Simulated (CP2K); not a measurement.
**URI-MP2/ccGRB-D (density fitting, core potential, ngrids 5, wfc cutoff 150 Ry) run of SnH2F (SMILES [F][SnH2])**

Aim: the vertical electron affinity of SnH2F at URI-MP2/ccGRB-D (density fitting, core potential, ngrids 5, wfc cutoff 150 Ry), from 2 runs. 

The results are computed with CP2K 2026.2.

1 further run of the same task is left out (set aside as unsound or not needed).

### 1 The system as given

The species is SnH2F (4 atoms), meant as a doublet with charge 0. SMILES: `[F][SnH2]`. Geometry: relaxed at PBE0-D4/def2-TZVP.

Bond lengths: F1–Sn2 1.932 Å, Sn2–H3 1.726 Å, Sn2–H4 1.726 Å. Angles: F1–Sn2–H3 103.3°, F1–Sn2–H4 103.3°, H3–Sn2–H4 113.3°.

### 2 The energy at URI-MP2/ccGRB-D (density fitting, core potential, ngrids 5, wfc cutoff 150 Ry)

File molecule.xyz:

```xyz
4

F     -1.552600    -0.190000     0.640700
Sn     0.028300    -0.242200    -0.468300
H      1.184100    -1.054400     0.524100
H      0.395700     1.426200    -0.716700
```

File run.inp:

```
&global
  project_name run
  run_type ENERGY
  print_level MEDIUM
&end global
&force_eval
  method QS
  &dft
    basis_set_file_name BASIS_ccGRB_UZH
    potential_file_name POTENTIAL_UZH
    auto_basis RI_AUX MEDIUM
    multiplicity 2
    spin_polarized T
    # Quickstep
    &qs
      method GAPW
      eps_default 1.0E-10
    &end qs
    &mgrid
      cutoff 250
      rel_cutoff 50
      ngrids 5
    &end mgrid
    &poisson
      periodic NONE
      poisson_solver WAVELET
    &end poisson
    &scf
      scf_guess ATOMIC
      eps_scf 1.0E-06
      max_scf 60
      added_mos 3
      &diagonalization
        algorithm STANDARD
      &end diagonalization
      &mixing
        method DIRECT_P_MIXING
        alpha 0.4
      &end mixing
    &end scf
    &xc
      &xc_functional NONE
      &end xc_functional
      # exact exchange
      &hf
        fraction 1
        &screening
          eps_schwarz 1.0E-09
        &end screening
        &memory
          max_memory 1050
        &end memory
      &end hf
      # correlation from orbitals
      &wf_correlation
        &ri_mp2
        &end ri_mp2
        memory 900
        &integrals
          eri_method GPW
          &wfc_gpw
            cutoff 150
            rel_cutoff 35
          &end wfc_gpw
        &end integrals
      &end wf_correlation
    &end xc
    &print
      &moments
        periodic F
        reference COM
        max_moment 1
      &end moments
      &mo ON
        energies T
        occupation_numbers T
        ndigits 6
        &each
          qs_scf 0
        &end each
        add_last NUMERIC
      &end mo
      &hirshfeld OFF
      &end hirshfeld
    &end print
  &end dft
  # structure
  &subsys
    &cell
      abc 12.7 12.7 12.7
      periodic NONE
    &end cell
    &topology
      coord_file_name molecule.xyz
      coord_file_format XYZ
      &center_coordinates
      &end center_coordinates
    &end topology
    &kind F
      basis_set ccGRB-D-q7
      potential GTH-PBE0-q7
    &end kind
    &kind Sn
      basis_set ccGRB-D-q4
      potential GTH-PBE0-q4
    &end kind
    &kind H
      basis_set ccGRB-D-q1
      potential GTH-PBE0-q1
    &end kind
  &end subsys
&end force_eval
```

Started as:

```console
OMP_NUM_THREADS=1 cp2k.psmp -i run.inp > run.out 2>&1
```

The log of the run:

```text
CP2K| version string:                                       CP2K version 2026.2
[...]
 GLOBAL| Method name                                                        CP2K
[...]
 GLOBAL| Run type                                                         ENERGY
[...]
 DFT| Spin unrestricted (spin-polarized) Kohn-Sham calculation               UKS
 DFT| Multiplicity                                                             2
[...]
 DFT| Charge                                                                   0
[...]
 QS| Method:                                                                GAPW
[...]
 QS| Density cutoff [a.u.]:                                                125.0
[...]
 QS| Relative density cutoff [a.u.]:                                        25.0
[...]
                             - Atoms:                                          4
[...]
                             - Spherical basis functions:                     36
[...]
 Number of electrons:                                                          7
[...]
     1 P_Mix/Diag. 0.40E+00    1.4     0.38796148       -27.8660267645 -2.79E+01
[...]
    20 DIIS/Diag.  0.33E-06    0.9     0.00000028       -28.3523396634 -2.63E-12
  *** SCF run converged in    20 steps ***
[...]
  Overlap energy of the core charge distribution:               0.00000076424373
  Self energy of the core charge distribution:                -75.90003000513292
  Core Hamiltonian energy:                                     20.77633175888869
  Hartree energy:                                              28.30999417798267
  Exchange-correlation energy:                                  0.00000000000000
  Hartree-Fock Exchange energy:                                -5.94015956300408
[...]
  Ideal and single determinant S**2 :                    0.750000       0.753855
[...]
                     Mulliken Population Analysis
 #  Atom  Element  Kind  Atomic population (alpha,beta) Net charge  Spin moment
       1     F        1         3.855145     3.836676    -0.691821     0.018470
       2     Sn       2         2.041860     1.220011     0.738129     0.821848
       3     H        3         0.551502     0.471659    -0.023161     0.079843
       4     H        3         0.551493     0.471654    -0.023147     0.079839
 # Total charge and spin        7.000000     6.000000    -0.000000     1.000000
[...]
  Dipole moment [Debye]
    X=  0.2594771E+01 Y= -0.2595783E+00 Z= -0.2168276E+01  Total=      3.3914069
[...]
 ENERGY| Total FORCE_EVAL ( QS ) energy [hartree]            -28.599137621477972
[...]
```

It took 75 s on 1 thread of Arm Neoverse V2, shared host; peak memory 0.9 GiB.

### 3 The singlet anion, same level

molecule.xyz is that of step 2.

File job.inp:

```
&GLOBAL
  PROJECT job
  RUN_TYPE ENERGY
  PRINT_LEVEL MEDIUM
&END GLOBAL

&FORCE_EVAL
  METHOD QUICKSTEP
  &DFT
    BASIS_SET_FILE_NAME BASIS_ccGRB_UZH
    POTENTIAL_FILE_NAME POTENTIAL_UZH
    AUTO_BASIS RI_AUX MEDIUM
    CHARGE -1
    &QS
      METHOD GAPW
      EPS_DEFAULT 1.0E-10
    &END QS
    &MGRID
      CUTOFF 250
      REL_CUTOFF 50
      NGRIDS 5
    &END MGRID
    &POISSON
      PERIODIC NONE
      POISSON_SOLVER WAVELET
    &END POISSON
    &SCF
      SCF_GUESS ATOMIC
      EPS_SCF 1.0E-06
      MAX_SCF 80
      ADDED_MOS 10
      &DIAGONALIZATION
        ALGORITHM STANDARD
      &END DIAGONALIZATION
      &MIXING
        METHOD DIRECT_P_MIXING
        ALPHA 0.4
      &END MIXING
    &END SCF
    &XC
      &XC_FUNCTIONAL NONE
      &END XC_FUNCTIONAL
      &HF
        FRACTION 1
        &SCREENING
          EPS_SCHWARZ 1.0E-09
        &END SCREENING
        &MEMORY
          MAX_MEMORY 1050
        &END MEMORY
      &END HF
      &WF_CORRELATION
        &RI_MP2
        &END RI_MP2
        MEMORY 900
        &INTEGRALS
          ERI_METHOD GPW
          &WFC_GPW
            CUTOFF 150
            REL_CUTOFF 35
          &END WFC_GPW
        &END INTEGRALS
      &END WF_CORRELATION
    &END XC
    &PRINT
      &MOMENTS
        PERIODIC F
        REFERENCE COM
        MAX_MOMENT 1
      &END MOMENTS
      &MO ON
        ENERGIES T
        OCCUPATION_NUMBERS T
        NDIGITS 6
        &EACH
          QS_SCF 0
        &END EACH
        ADD_LAST NUMERIC
      &END MO
      &HIRSHFELD OFF
      &END HIRSHFELD
    &END PRINT
  &END DFT
  &SUBSYS
    &CELL
      ABC 12.7 12.7 12.7
      PERIODIC NONE
    &END CELL
    &TOPOLOGY
      COORD_FILE_NAME molecule.xyz
      COORD_FILE_FORMAT XYZ
      &CENTER_COORDINATES
      &END CENTER_COORDINATES
    &END TOPOLOGY
    &KIND F
      BASIS_SET ccGRB-D-q7
      POTENTIAL GTH-PBE0-q7
    &END KIND
    &KIND Sn
      BASIS_SET ccGRB-D-q4
      POTENTIAL GTH-PBE0-q4
    &END KIND
    &KIND H
      BASIS_SET ccGRB-D-q1
      POTENTIAL GTH-PBE0-q1
    &END KIND
  &END SUBSYS
&END FORCE_EVAL
```

Started as:

```console
OMP_NUM_THREADS=1 cp2k.psmp -i job.inp -o job.out
```

The log of the run:

```text
CP2K| version string:                                       CP2K version 2026.2
[...]
 GLOBAL| Method name                                                        CP2K
[...]
 GLOBAL| Run type                                                         ENERGY
[...]
 DFT| Spin restricted Kohn-Sham (RKS) calculation                            RKS
 DFT| Multiplicity                                                             1
[...]
 DFT| Charge                                                                  -1
[...]
 QS| Method:                                                                GAPW
[...]
 QS| Density cutoff [a.u.]:                                                125.0
[...]
 QS| Relative density cutoff [a.u.]:                                        25.0
[...]
                             - Atoms:                                          4
[...]
                             - Spherical basis functions:                     36
[...]
 Number of electrons:                                                         14
[...]
     1 P_Mix/Diag. 0.40E+00    1.3     0.68594819       -28.3666871099 -2.84E+01
[...]
    15 DIIS/Diag.  0.78E-06    0.7     0.00000093       -28.3672522872 -1.27E-11
  *** SCF run converged in    15 steps ***
[...]
  Overlap energy of the core charge distribution:               0.00000076424373
  Self energy of the core charge distribution:                -75.90003000513292
  Core Hamiltonian energy:                                     21.07674284328087
  Hartree energy:                                              28.22589880786862
  Exchange-correlation energy:                                  0.00000000000000
  Hartree-Fock Exchange energy:                                -6.17012438200357
[...]
                     Mulliken Population Analysis
 #  Atom  Element  Kind  Atomic population                           Net charge
       1     F        1          7.751494                             -0.751494
       2     Sn       2          3.838748                              0.161252
       3     H        3          1.204896                             -0.204896
       4     H        3          1.204861                             -0.204861
 # Total charge                             14.000000                 -1.000000
[...]
  Dipole moment [Debye]
    X=  0.1288656E+01 Y=  0.3722299E+00 Z= -0.7531188E-01  Total=      1.3434511
[...]
 ENERGY| Total FORCE_EVAL ( QS ) energy [hartree]            -28.626901262976197
[...]
```

Wall time 68 s (1 thread of Arm Neoverse V2, shared host); peak memory 0.86 GiB.

### 4 Outcome

At URI-MP2/ccGRB-D (density fitting, core potential, ngrids 5, wfc cutoff 150 Ry):

| quantity | value |
| --- | --- |
| doublet SnH2F: total energy | -28.59914 Eh |
| doublet SnH2F: dipole moment (of the density that the program reports) | 3.39 D |
| doublet SnH2F: HOMO energy (Hartree–Fock orbitals) (highest over α and β) | -9.54 eV |
| doublet SnH2F: LUMO energy (Hartree–Fock orbitals) (lowest over α and β) | 0.11 eV |
| doublet SnH2F: correlation energy | -246.8 mEh |
| doublet SnH2F: ⟨S²⟩ of the reference determinant | 0.754 |
| singlet anion: total energy | -28.62690 Eh |
| singlet anion: HOMO energy (Hartree–Fock orbitals) | -0.96 eV |
| singlet anion: LUMO energy (Hartree–Fock orbitals) | 8.78 eV |
| singlet anion: HOMO–LUMO gap (to an unbound level, set by the basis) | 9.75 eV |
| singlet anion: correlation energy | -259.6 mEh |
| vertical electron affinity (to the singlet anion) | 0.755 eV |

In words: At fixed nuclei the extra electron is bound by 0.76 eV (72.9 kJ/mol).
